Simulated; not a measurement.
What does this script print? It uses an electronic-structure code through its Python package.

`run_bde.py`:
```python
import dft as az

params = {
    'basis_set': 'def2-TZVP',
    'xc': 'b3lyp',
}


def energy(molecule, charge=0, unpaired=0):
    calc = molecule.calculation().basis(gaussian=params['basis_set']).functional(params['xc'])
    if charge:
        calc = calc.charge(charge)
    if unpaired:
        calc = calc.spin('collinear', total=unpaired)
    return calc.run(threads=1).report['free_energy_ev']

def without(molecule, index):
    rest = az.Crystal.molecule()
    for i, site in enumerate(molecule.cartesian_sites):
        if i != index:
            rest = rest.atom(site.symbol, site.position_ang)
    return rest

geometry_ang = [
    ('F', (-0.5029, 1.9173, -0.6483)),
    ('C', (-0.3756, 0.9712, 0.3129)),
    ('C', (0.9741, 0.224, 0.3252)),
    ('N', (0.3642, -0.8089, -0.5335)),
    ('C', (-0.9674, -0.4089, -0.0406)),
    ('H', (-0.6833, 1.3486, 1.2935)),
    ('H', (1.2798, -0.17, 1.3)),
    ('H', (1.8092, 0.7443, -0.1493)),
    ('H', (0.6385, -1.7749, -0.3182)),
    ('H', (0.4929, -0.6225, -1.5393)),
    ('H', (-1.7356, -0.4113, -0.8172)),
    ('H', (-1.2939, -1.009, 0.815)),
]
geometry = az.Crystal.molecule()
for symbol, xyz in geometry_ang:
    geometry = geometry.atom(symbol, xyz)

whole = energy(geometry, 1)
hydrogen = energy(az.Crystal.molecule().atom('H', (0, 0, 0)), 0, 1)
print(f'E(molecule) = {whole:.5f} eV, E(H) = {hydrogen:.5f} eV')
for index in [5, 11, 9]:
    radical = energy(without(geometry, index), 1, 1)
    print(f'H{index}: homolysis {96.485332 * (radical + hydrogen - whole):.1f} kJ/mol')
    anion = energy(without(geometry, index), 0)
    print(f'H{index}: loss of a proton {96.485332 * (anion - whole):.1f} kJ/mol')
```

Output of `python run_bde.py`:
```text
E(molecule) = -7427.11767 eV, E(H) = -13.66431 eV
H5: homolysis 473.0 kJ/mol
H5: loss of a proton 1275.8 kJ/mol
H11: homolysis 501.2 kJ/mol
H11: loss of a proton 1163.5 kJ/mol
H9: homolysis 506.4 kJ/mol
H9: loss of a proton 941.8 kJ/mol
```

What to keep in mind:
- Total energies depend on the basis set; only differences at equal settings carry meaning.
- The geometry is a force-field or estimated start, not a minimum of this method, and the basis set is short of its limit. All parts are taken at fixed geometry, without zero-point energy.
- b3lyp holds the VWN-RPA fit, as in Gaussian; the form of ORCA and Turbomole is b3lyp5.
- Anions want diffuse functions, which this basis lacks.
- Timing: 68 s on 1 thread of Arm Neoverse V1, with other jobs on the host, peak memory 0.52 GiB.
